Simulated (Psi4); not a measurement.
# C3H11AlO (SMILES C[Al-](C)(C)[OH2+]): a chain of runs

We compute a geometry optimisation (singlet C3H11AlO, PBE0/def2-SVP), then the energy (doublet C3H11AlO+, UPBE0/def2-SVP), then a structure relaxation (doublet C3H11AlO+, UPBE0/def2-SVP) of C3H11AlO. 

Program for the calculation: Psi4 1.11.

## 1. The structure to begin with

C3H11AlO: 16 atoms, total charge 0, spin state singlet. SMILES: `C[Al-](C)(C)[OH2+]`. The shape is that of a PBE0-D4/def2-TZVP optimisation. This is one conformer, not always the lowest. The run starts from this shape.

Bond lengths: C1–Al2 1.979 Å, Al2–C3 1.979 Å, Al2–C4 1.966 Å, Al2–O5 2.056 Å, C1–H6 1.097 Å, C1–H7 1.096 Å, C1–H8 1.097 Å, C3–H9 1.097 Å, C3–H10 1.097 Å, C3–H11 1.096 Å, C4–H12 1.095 Å, C4–H13 1.096 Å, C4–H14 1.095 Å, O5–H15 0.964 Å, O5–H16 0.964 Å. Some angles: C1–Al2–C3 117.8°, C1–Al2–C4 117.9°, C1–Al2–O5 96.3°, C3–Al2–C4 118.0°, C3–Al2–O5 96.3°, C4–Al2–O5 102.6°, Al2–C1–H6 113.5°, Al2–C1–H7 110.5°, Al2–C1–H8 113.0°, Al2–C3–H9 113.0°.

## 2. A geometry optimisation at PBE0/def2-SVP (density fitting) (run 1)

File input.inp:

```
memory 1.6 GB

molecule geom {
  0 1
  C
  Al 1 1.979132
  C 2 1.979176 1 117.76849
  C 2 1.966494 1 117.94904 3 -151.52638
  O 2 2.056275 4 102.58052 1 104.27442
  H 1 1.096522 2 113.50799 4 170.04188
  H 1 1.096022 6 105.98754 2 -121.51412
  H 1 1.096905 7 105.70581 6 114.02892
  H 3 1.096922 2 112.97342 4 -47.33703
  H 3 1.096523 9 107.59428 2 126.07696
  H 3 1.096005 10 105.98976 9 -112.71704
  H 4 1.095094 2 112.41574 1 -164.91627
  H 4 1.096041 12 106.59529 2 121.94291
  H 4 1.095103 12 107.3647 13 113.91744
  H 5 0.963685 2 109.96579 4 121.01662
  H 5 0.963654 15 107.33188 2 -119.69465
  symmetry c1
}

set globals {
  basis def2-SVP
}

result, w = optimize('pbe0', return_wfn=True)
```

Launch:

```
$ psi4 -n 1 input.inp input.out
```

input.out:

```text
Psi4 1.11 release

gradient() will perform analytic gradient computation.

   => Loading Basis Set <=

    Name: DEF2-SVP
    Role: ORBITAL
    Keyword: BASIS

         ---------------------------------------------------------
                                   SCF
                              RKS Reference
                        1 Threads,   1525 MiB Core
         ---------------------------------------------------------

  ==> Geometry <==

    Molecular point group: c1
    Full point group: C1

    Geometry (in Angstrom), charge = 0, multiplicity = 1:

       Center              X                  Y                   Z               Mass
    ------------   -----------------  -----------------  -----------------  -----------------
         C           -0.265503586446    -0.028504667536    -1.996434975705    12.000000000000
         AL          -0.265503586446    -0.028504667536    -0.017302975705    26.981538530000
         C           -0.265503586446    -1.779753479488     0.904795304098    12.000000000000
[... 12 lines of this table left out ...]
         H            2.165588078264     0.419239922636    -0.653321705626     1.007825032230

  Running in c1 symmetry.

  Rotational constants: A =      0.09557  B =      0.09477  C =      0.08538 [cm^-1]
  Rotational constants: A =   2865.19143  B =   2841.17755  C =   2559.73760 [MHz]
  Nuclear repulsion =  235.999211885149975

  Charge       = 0
  Multiplicity = 1
  Electrons    = 50
  Nalpha       = 25
  Nbeta        = 25

  ==> Algorithm <==

  SCF Algorithm Type is DF.
  DIIS enabled.
  MOM disabled.
  Fractional occupation disabled.
  Guess Type is SAD.
  Energy threshold   = 1.00e-08
  Density threshold  = 1.00e-08
  Integral threshold = 1.00e-12

  ==> Primary Basis <==

  Basis Set: DEF2-SVP
    Blend: DEF2-SVP
    Number of shells: 65
    Number of basis functions: 129
    Number of Cartesian functions: 134
    Spherical Harmonics?: true
    Max angular momentum: 2

  ==> DFT Potential <==

   => LibXC <=

    Version 7.1.2

   => Composite Functional: PBE0 <=

    PBE0 Hyb-GGA Exchange-Correlation Functional

    Deriv               =              1
    GGA                 =           TRUE
    Meta                =          FALSE

    Exchange Hybrid     =           TRUE
    MP2 Hybrid          =          FALSE

   => Exchange Functionals <=

    0.7500   Perdew, Burke & Ernzerhof

   => Exact (HF) Exchange <=

    0.2500               HF

   => Correlation Functionals <=

    1.0000   Perdew, Burke & Ernzerhof

   => LibXC Density Thresholds  <==

    XC_HYB_GGA_XC_PBEH:  1.00E-15

   => Molecular Quadrature <=

    Radial Scheme          =       TREUTLER
    Pruning Scheme         =           NONE
    Nuclear Scheme         =       TREUTLER

    Blocking Scheme        =         OCTREE
    BS radius alpha        =              1
    Pruning alpha          =              1
    Radial Points          =             75
    Spherical Points       =            302
    Total Points           =         342657
    Total Blocks           =           2560
    Max Points             =            256
    Max Functions          =            127
    Weights Tolerance      =       1.00E-15

   => Loading Basis Set <=

    Name: (DEF2-SVP AUX)
    Role: JKFIT
    Keyword: DF_BASIS_SCF

  ==> Integral Setup <==

  DFHelper Memory: AOs need 0.083 GiB; user supplied 0.257 GiB.
  SCF_SUBTYPE=INCORE selected. In-core MEM_DF algorithm will be used.
  Using in-core AOs.

  ==> MemDFJK: Density-Fitted J/K Matrices <==

    J tasked:                   Yes
    K tasked:                   Yes
    wK tasked:                   No
    Memory [MiB]:               263
    Algorithm:                 Core
    Schwarz Cutoff:           1E-12
    Mask sparsity (%):       2.2595
    Fitting Condition:        1E-10

   => Auxiliary Basis Set <=

  Basis Set: (DEF2-SVP AUX)
    Blend: DEF2-UNIVERSAL-JKFIT
    Number of shells: 204
    Number of basis functions: 628
    Number of Cartesian functions: 735
    Spherical Harmonics?: true
    Max angular momentum: 4

  Cached 100.0% of DFT collocation blocks in 0.860 [GiB].

  Minimum eigenvalue in the overlap matrix is 1.1247323570E-02.
  Reciprocal condition number of the overlap matrix is 1.9534814889E-03.
    Using symmetric orthogonalization.

  ==> Pre-Iterations <==

  SCF Guess: Superposition of Atomic Densities via on-the-fly atomic UHF (no occupation information).

   -------------------------
    Irrep   Nso     Nmo
   -------------------------
     A        129     129
   -------------------------
    Total     129     129
   -------------------------

  ==> Iterations <==

                           Total Energy        Delta E     RMS |[F,P]|

   @DF-RKS iter SAD:  -437.00079223402435   -4.37001e+02   0.00000e+00
   @DF-RKS iter   1:  -437.35314654160015   -3.52354e-01   9.14505e-03 ADIIS/DIIS
   @DF-RKS iter   2:  -437.16154862922332    1.91598e-01   9.85075e-03 ADIIS/DIIS
   @DF-RKS iter   3:  -438.05893614888822   -8.97388e-01   5.45850e-04 ADIIS/DIIS
   @DF-RKS iter   4:  -438.05974427089876   -8.08122e-04   4.20126e-04 ADIIS/DIIS
   @DF-RKS iter   5:  -438.06092823741488   -1.18397e-03   2.47226e-05 DIIS
   @DF-RKS iter   6:  -438.06093318107696   -4.94366e-06   1.06045e-05 DIIS
   @DF-RKS iter   7:  -438.06093430419713   -1.12312e-06   4.74827e-07 DIIS
   @DF-RKS iter   8:  -438.06093430621848   -2.02135e-09   1.14695e-07 DIIS
   @DF-RKS iter   9:  -438.06093430631063   -9.21432e-11   5.38515e-08 DIIS
   @DF-RKS iter  10:  -438.06093430633530   -2.46700e-11   1.39835e-08 DIIS
   @DF-RKS iter  11:  -438.06093430633734   -2.04636e-12   2.00636e-09 DIIS
  Energy and wave function converged.

[... 31 lines left out ...]
  @DF-RKS Final Energy:  -438.06093430633734
[... 5 lines left out ...]
    Two-Electron Energy =                 432.9048554716467834
[... 2 lines left out ...]
    VV10 Nonlocal Energy =                  0.0000000000000000
[... 16 lines left out ...]
 Dipole Y            :          0.7852364           -0.9631709           -0.1779345
[... 122 lines left out ...]
	                                 ==> Convergence Check <==
[... 8 lines left out ...]
	  Convergence Criteria     1.00e-06 *    3.00e-04 *             o    1.20e-03 *             o~
[... 141 lines left out ...]
   @DF-RKS iter   0:  -438.03576741006123   -4.38036e+02   3.01147e-04
[... 2 lines left out ...]
   @DF-RKS iter   3:  -438.06143857788470   -2.95125e-05   3.40846e-06 DIIS
[... 2 lines left out ...]
   @DF-RKS iter   6:  -438.06143866080589   -2.54255e-09   8.93479e-08 DIIS
[... 2 lines left out ...]
  Energy and wave function converged.
[... 16 lines left out ...]
    Nuclear Repulsion Energy =            234.9466452469382887
[... 2 lines left out ...]
    DFT Exchange-Correlation Energy =     -35.8223382777310206
[... 2 lines left out ...]
    Total Energy =                       -438.0614386608763766
[... 16 lines left out ...]
 Dipole Z            :          0.4956603           -0.5967569           -0.1010967
[... 92 lines left out ...]
	Measures of convergence in internal coordinates in au.
[... 78 lines left out ...]
    Weights Tolerance      =       1.00E-15
[... 33 lines left out ...]
   @DF-RKS iter   1:  -438.06144985366512   -5.74300e-04   8.02614e-06 DIIS
[... 2 lines left out ...]
   @DF-RKS iter   4:  -438.06145036252809   -1.60555e-08   3.48244e-07 DIIS
[... 2 lines left out ...]
   @DF-RKS iter   7:  -438.06145036339456   -7.10543e-12   3.19830e-09 DIIS
[... 13 lines left out ...]
  @DF-RKS Final Energy:  -438.06145036339456
[... 5 lines left out ...]
    Two-Electron Energy =                 431.7515763139825253
[... 2 lines left out ...]
    VV10 Nonlocal Energy =                  0.0000000000000000
[... 16 lines left out ...]
 Dipole Y            :          0.8285110           -0.9916609           -0.1631500
[... 91 lines left out ...]
	                                 ==> Convergence Check <==
[... 8 lines left out ...]
	  Convergence Criteria     1.00e-06 *    3.00e-04 *             o    1.20e-03 *             o
[... 110 lines left out ...]
   @DF-RKS iter   0:  -438.06157607680240   -4.38062e+02   5.36552e-05
[... 2 lines left out ...]
   @DF-RKS iter   3:  -438.06145652448362   -2.71934e-07   1.53287e-06 DIIS
[... 2 lines left out ...]
   @DF-RKS iter   6:  -438.06145654656751   -9.17453e-11   3.44916e-08 DIIS
[... 8 lines left out ...]
    Final Occupation by Irrep:
[... 10 lines left out ...]
    One-Electron Energy =               -1068.7333188733309726
[... 2 lines left out ...]
    Empirical Dispersion Energy =           0.0000000000000000
[... 16 lines left out ...]
 Dipole X            :          2.5680525           -0.9398795            1.6281731
[... 44 lines left out ...]
    Weights Tolerance      =       1.00E-15
[... 54 lines left out ...]
	   Step    Total Energy     Delta E     Max Force     RMS Force      Max Disp      RMS Disp
[... 93 lines left out ...]
                           Total Energy        Delta E     RMS |[F,P]|
[... 3 lines left out ...]
   @DF-RKS iter   2:  -438.06145760903462   -1.69288e-07   2.55034e-06 DIIS
[... 2 lines left out ...]
   @DF-RKS iter   5:  -438.06145765315091   -3.00133e-10   4.27735e-08 DIIS
[... 8 lines left out ...]
    Final Occupation by Irrep:
[... 10 lines left out ...]
    One-Electron Energy =               -1068.7264120816548711
[... 2 lines left out ...]
    Empirical Dispersion Energy =           0.0000000000000000
[... 16 lines left out ...]
 Dipole X            :          2.5760262           -0.9451997            1.6308265
[... 44 lines left out ...]
    Weights Tolerance      =       1.00E-15
[... 54 lines left out ...]
	   Step    Total Energy     Delta E     Max Force     RMS Force      Max Disp      RMS Disp
[... 93 lines left out ...]
                           Total Energy        Delta E     RMS |[F,P]|
[... 3 lines left out ...]
   @DF-RKS iter   2:  -438.06145858405711   -3.16933e-07   4.07643e-06 DIIS
[... 2 lines left out ...]
   @DF-RKS iter   5:  -438.06145869014978   -4.28258e-10   6.14716e-08 DIIS
[... 2 lines left out ...]
  Energy and wave function converged.
[... 18 lines left out ...]
    Virtual:

      26A      0.006358    27A      0.060232    28A      0.079926
      29A      0.105175    30A      0.113551    31A      0.126135
      32A      0.142148    33A      0.145144    34A      0.151937
[... 31 lines of this table left out ...]
     128A      3.454331   129A      3.779295

    Final Occupation by Irrep:
              A
    DOCC [    25 ]
    NA   [    25 ]
    NB   [    25 ]

  @DF-RKS Final Energy:  -438.06145869018786

   => Energetics <=

    Nuclear Repulsion Energy =            234.7932499416658345
    One-Electron Energy =               -1068.7337274110523140
    Two-Electron Energy =                 431.7011943768953870
    DFT Exchange-Correlation Energy =     -35.8221755976968197
    Empirical Dispersion Energy =           0.0000000000000000
    VV10 Nonlocal Energy =                  0.0000000000000000
    Total Energy =                       -438.0614586901878624

Computation Completed

Properties will be evaluated at   0.000000,   0.000000,   0.000000 [a0]

Properties computed using the SCF density matrix

 Multipole Moments:

 ------------------------------------------------------------------------------------
     Multipole            Electronic (a.u.)      Nuclear  (a.u.)        Total (a.u.)
 ------------------------------------------------------------------------------------

 L = 1.  Multiply by 2.5417464519 to convert [e a0] to [Debye]
 Dipole X            :          2.5867349           -0.9511889            1.6355459
 Dipole Y            :          0.8551170           -1.0030264           -0.1479094
 Dipole Z            :          0.5221272           -0.6121560           -0.0900288
 Magnitude           :                                                    1.6446863

 ------------------------------------------------------------------------------------

	total time  =          6 seconds =       0.10 minutes

         ------------------------------------------------------------
                                   SCF GRAD
         ------------------------------------------------------------

  ==> Geometry <==

    Molecular point group: c1
    Full point group: C1

    Geometry (in Angstrom), charge = 0, multiplicity = 1:

       Center              X                  Y                   Z               Mass
    ------------   -----------------  -----------------  -----------------  -----------------
         C           -0.261470236471    -0.027021289311    -2.002337012865    12.000000000000
         AL          -0.261470236471    -0.027021289311    -0.016542431771    26.981538530000
         C           -0.261470236471    -1.792264964858     0.893080593656    12.000000000000
[... 12 lines of this table left out ...]
         H            2.194154936243     0.446311600903    -0.635193187112     1.007825032230

  Nuclear repulsion =  234.793249941665835

   => Molecular Quadrature <=

    Radial Scheme          =       TREUTLER
    Pruning Scheme         =           NONE
    Nuclear Scheme         =       TREUTLER

    Blocking Scheme        =         OCTREE
    BS radius alpha        =              1
    Pruning alpha          =              1
    Radial Points          =             75
    Spherical Points       =            302
    Total Points           =         342853
    Total Blocks           =           2567
    Max Points             =            256
    Max Functions          =            127
    Weights Tolerance      =       1.00E-15

  -Total Gradient:
     Atom            X                  Y                   Z
    ------   -----------------  -----------------  -----------------
       1        0.000024355491    -0.000001236605     0.000025731752
       2       -0.000093883590    -0.000009817633    -0.000007040222
       3        0.000023951904     0.000024196309    -0.000011090018
[... 12 lines of this table left out ...]
      16       -0.000048901208     0.000009224128     0.000015942489

	total time  =          3 seconds =       0.05 minutes

    			-----------------------------------------

    			 OPTKING 3.0: for geometry optimizations

    			        with contributions from

    			-----------------------------------------

	                            ===> Fragment 1 <==

	 Z (Atomic Numbers)          Masses                          Geom
	       6.000000            12.000000         -0.49410714 -0.05106284 -3.78386857
	      13.000000            26.981539         -0.49410714 -0.05106284 -0.03126067
	       6.000000            12.000000         -0.49410714 -3.38688993  1.68767773
[... 12 lines of this table left out ...]
	       1.000000             1.007825          4.14635191  0.84340669 -1.20034116

	 - Coordinate -           - BOHR/RAD -       - ANG/DEG -
	 R(1,2)           =         3.752608           1.985795
	 R(1,6)           =         2.088097           1.104973
	 R(1,7)           =         2.087991           1.104917
[... 71 lines of this table left out ...]
	 D(5,2,4,14)      =         1.062233          60.861441

	        --- Internal Coordinate Step in ANG or DEG, aJ/ANG or AJ/DEG ---
	-------------------------------------------------------------------------------
	           Coordinate      Previous         Force          Change          New
	           ----------      --------        ------          ------        ------
	               R(1,2)       1.98579        0.00011        0.00004       1.98584
	               R(1,6)       1.10497       -0.00003       -0.00000       1.10497
	               R(1,7)       1.10492       -0.00008       -0.00001       1.10491
[... 71 lines of this table left out ...]
	          D(5,2,4,14)      60.86144       -0.00000        0.00339      60.86484
	-------------------------------------------------------------------------------

	                                 ==> Convergence Check <==

	Measures of convergence in internal coordinates in au.

	Criteria marked as inactive (o), active & met (*), and active & unmet ( ).

	----------------------------------------------------------------------------------------------
	   Step    Total Energy     Delta E     Max Force     RMS Force      Max Disp      RMS Disp
	----------------------------------------------------------------------------------------------
	  Convergence Criteria     1.00e-06 *    3.00e-04 *             o    1.20e-03 *             o
	----------------------------------------------------------------------------------------------
	     6    -438.06145869   -1.04e-06      6.70e-05 *    1.41e-05 o    8.22e-04 *    2.72e-04 o  ~
	----------------------------------------------------------------------------------------------

Next Geometry in Ang
	Fragment 1 (Ang)

	    C  -0.2616112706  -0.0272086233  -2.0023759457
	   Al  -0.2611347383  -0.0270386554  -0.0165385033
	    C  -0.2616196014  -1.7924061408   0.8929311374
[... 12 lines of this table left out ...]
	    H   2.1945707802   0.4470438978  -0.6347476878

    Final optimized geometry and variables:
    Molecular point group: c1
    Full point group: C1

    Geometry (in Angstrom), charge = 0, multiplicity = 1:

    C
    AL            1    1.985795
    C             2    1.985825      1  117.261871
    C             2    1.972494      1  117.945691      3 -150.505294
    O             2    2.066412      4  103.031188      1  104.862201
[... 10 lines of this table left out ...]
    H             5    0.966620     15  106.612096      2 -121.010209

    Psi4 run time: 0:00:59.10

[set-up sections that repeat, and orbital energies of the middle runs, are left out above]
```

Standard output:

```text
Optimizer: Optimization complete!
```

Run time: 60 s. Hardware: 1 thread of Intel Xeon 6975P-C (Granite Rapids), shared host; peak memory 1.3 GiB.

The path in brief:

```csv
step,energy from the first frame kept (eV),largest force (eV/Å)
0,0.0000,0.2886
1,-0.0137,0.0458
2,-0.0140,0.0246
3,-0.0142,0.0126
4,-0.0142,0.0080
5,-0.0143,0.0085
```

After the run. Bond lengths: C1–Al2 1.986 Å, Al2–C3 1.986 Å, Al2–C4 1.972 Å, Al2–O5 2.066 Å, C1–H6 1.105 Å, C1–H7 1.105 Å, C1–H8 1.105 Å, C3–H9 1.105 Å, C3–H10 1.105 Å, C3–H11 1.105 Å, C4–H12 1.104 Å, C4–H13 1.105 Å, C4–H14 1.104 Å, O5–H15 0.967 Å, O5–H16 0.967 Å. Some angles: C1–Al2–C3 117.3°, C1–Al2–C4 117.9°, C1–Al2–O5 96.6°, C3–Al2–C4 118.0°, C3–Al2–O5 96.6°, C4–Al2–O5 103.0°, Al2–C1–H6 114.0°, Al2–C1–H7 110.0°, Al2–C1–H8 113.5°, Al2–C3–H9 113.5°.

## 3. The doublet cation: the energy at UPBE0/def2-SVP (density fitting) (run 2)

File c3h11alo.xyz:

```xyz
16
C3H11AlO
C     -0.643554     0.727030    -1.715329
Al     0.082442    -0.139517    -0.082722
C      1.701429     0.670395     0.733625
C     -0.188155    -2.081622     0.131140
O     -1.281174     0.669625     1.242383
H     -0.598834     1.830916    -1.695286
H     -0.056436     0.419350    -2.599335
H     -1.687091     0.440628    -1.940318
H      1.874159     0.354405     1.778579
H      1.708738     1.775189     0.714949
H      2.602845     0.355373     0.177698
H      0.016929    -2.430480     1.157846
H      0.490316    -2.647356    -0.532202
H     -1.212976    -2.400353    -0.125869
H     -0.837813     1.217711     1.903742
H     -1.910511     1.243271     0.784978
```

File c3h11alo.py:

```python
import psi4

psi4.set_memory('1600 MB')
psi4.set_num_threads(1)
psi4.set_output_file('run.log', False)

with open('c3h11alo.xyz') as f:
    atoms = ''.join(f.readlines()[2:])
m = psi4.geometry('1 2\n' + atoms + 'symmetry c1')

options = {'basis': 'def2-SVP', 'reference': 'uks'}
psi4.set_options(options)

energy_value = psi4.energy('pbe0')
print(f'total energy {energy_value:.8f} hartree = {energy_value * 27.211386:.5f} eV')
```

Launch:

```
$ python c3h11alo.py
```

run.log, shortened:

```text
[...]
  Running in c1 symmetry.
[...]
  Nuclear repulsion =  234.793248395945028
[...]
  Multiplicity = 2
[...]
  Nalpha       = 25
  Nbeta        = 24
[...]
    Number of basis functions: 129
[...]
   @DF-UKS iter   1:  -437.25565396024041   -2.95047e-01   7.55115e-03 ADIIS/DIIS
[...]
   @DF-UKS iter  11:  -437.73772191824241   -1.91055e-08   3.67522e-07 DIIS
[...]
   @S^2 Observed:                7.573868726E-01
[...]
  @DF-UKS Final Energy:  -437.73772191824241
   => Energetics <=
    Nuclear Repulsion Energy =            234.7932483959450281
    One-Electron Energy =               -1058.1685492773799524
    Two-Electron Energy =                 421.2096040406175916
    DFT Exchange-Correlation Energy =     -35.5720250774251241
    Empirical Dispersion Energy =           0.0000000000000000
    VV10 Nonlocal Energy =                  0.0000000000000000
    Total Energy =                       -437.7377219182424142
[...]
```

On the terminal:

```text
total energy -437.73772192 hartree = -11911.45012 eV
```

Wall time 16 s (1 thread of Intel Xeon 6975P-C (Granite Rapids), shared host); peak memory 1.2 GiB.

(Part 1 of 2 ends here.)
